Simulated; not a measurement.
# Relaxation of LaRu2

Wanted: the geometry at rest of LaRu2 (a structure type of another compound, with these elements put in), relaxing cell and atoms, and its electronic structure there.

All numbers below are computed with an electronic-structure code (DFT, r2SCAN, no spin polarisation, plane waves, PAW).

## (1) The structure

Symmetry: Fd-3m, No. 227, cubic system. The conventional cell has a = 7.745 Å, b = 7.745 Å, c = 7.745 Å, α = 90.00°, β = 90.00°, γ = 90.00°. Ru (site symmetry -3m) has 6 Ru at 2.74 Å as nearest neighbours. La (site symmetry -43m) is surrounded by 12 Ru at 3.21 Å and 4 La at 3.35 Å.

Structure file:

```
Ru La
1.0
     0.00000    3.87235    3.87235
     3.87235    0.00000    3.87235
     3.87235    3.87235    0.00000
Ru La
4 2
Direct
  0.62500 0.62500 0.62500
  0.12500 0.62500 0.62500
  0.62500 0.62500 0.12500
  0.62500 0.12500 0.62500
  0.00000 0.00000 0.00000
  0.25000 0.25000 0.25000
```

It starts from an earlier solution of the starting cell (checkpoint.read).

## (2) The walk to rest

The input, input.yaml:

```yaml
crystal:
  lattice:
    - [0.0, 3.872352, 3.872352]
    - [3.872352, 0.0, 3.872352]
    - [3.872352, 3.872352, 0.0]
  atoms:
    - { symbol: Ru, position: [0.625, 0.625, 0.625] }
    - { symbol: Ru, position: [0.125, 0.625, 0.625] }
    - { symbol: Ru, position: [0.625, 0.625, 0.125] }
    - { symbol: Ru, position: [0.625, 0.125, 0.625] }
    - { symbol: La, position: [0.0, 0.0, 0.0] }
    - { symbol: La, position: [0.25, 0.25, 0.25] }
  symmetry: { tolerance: 0.0003 }
kpoints:
  mp_grid: { grid: [8, 8, 8], shift: [0, 0, 0] }
magnetization:
  spin_polarized: false
scf:
  occupations: { method: fermi_dirac }
  lower_state_search: "off"
hamiltonian:
  pseudopotentials: { kind: paw }
  xc: r2scan
basis:
  ecutwfc: 500
  fft_grid_basis: typed
relax:
  max_steps: 60
  cell: { p_target: 0.0 }
output:
  forces: true
  stress: true
  eigenvalues: true
  bader: true
  populations: true
  elf: true
  write_potential: true
  volumetric_format: npy
  dos:
    e_range: [-12, 8]
    de: 0.05
    projected: { site_lists: { La: [La], Ru: [Ru] } }
  write_density: true
checkpoint:
  read: saved_state
```

Started as:

```sh
> dft run input.yaml --threads 2 --pin off --max-ram 3584MiB --backend cpu --events-out ev --progress --plain --runs-dir out
```

Before running it: what results should come out? Wanted: moves; energy gained; largest move; cell; volume; pressure at the end; character; Bader charges.

The runs gave:

| quantity | value |
| --- | --- |
| moves | 2 |
| energy gained | 6.2 meV/atom |
| largest move | 0.00 Å |
| space group (0.01 Å), before / after | Fd-3m / Fd-3m |
| cell | a = 5.429 Å, b = 5.429 Å, c = 5.429 Å, α = 60.00°, β = 60.00°, γ = 60.00° |
| volume | 18.85 Å³/atom (-2.6 %) |
| pressure at the end | 0.00 GPa |
| formation energy (elements from separate runs) | -0.10 eV/atom |
| character | metal |
| density of states, mean within 0.25 eV of the Fermi level | 7.5 per eV per cell |
| Bader charges | Ru -0.65, La +1.30 e |

**Reading.** The volume shrank by 2.6 %, and the atoms end where they began within the cell; the energy fell by 6.2 meV per atom. With 48 symmetry operations imposed, the end may be a saddle point towards distortions that break them. It is a metal; within 0.25 eV of the Fermi level the density of states averages 7.5 per eV per cell, mostly Ru d (85 %). Against the elements' reference phases (Ru hcp, La dhcp; separate runs with the same functional) the formation energy is -0.10 eV per atom, so it holds against falling apart into elements. La loses most charge (+1.30 e on average) and Ru gains most (-0.65 e).

Keep in mind: many states at the Fermi level without spin polarisation, so a magnetic state may lie lower.

The run behind this (6 atoms in its input) took 93 s (wall time) on 2 threads (processor not recorded). The program was a development build.
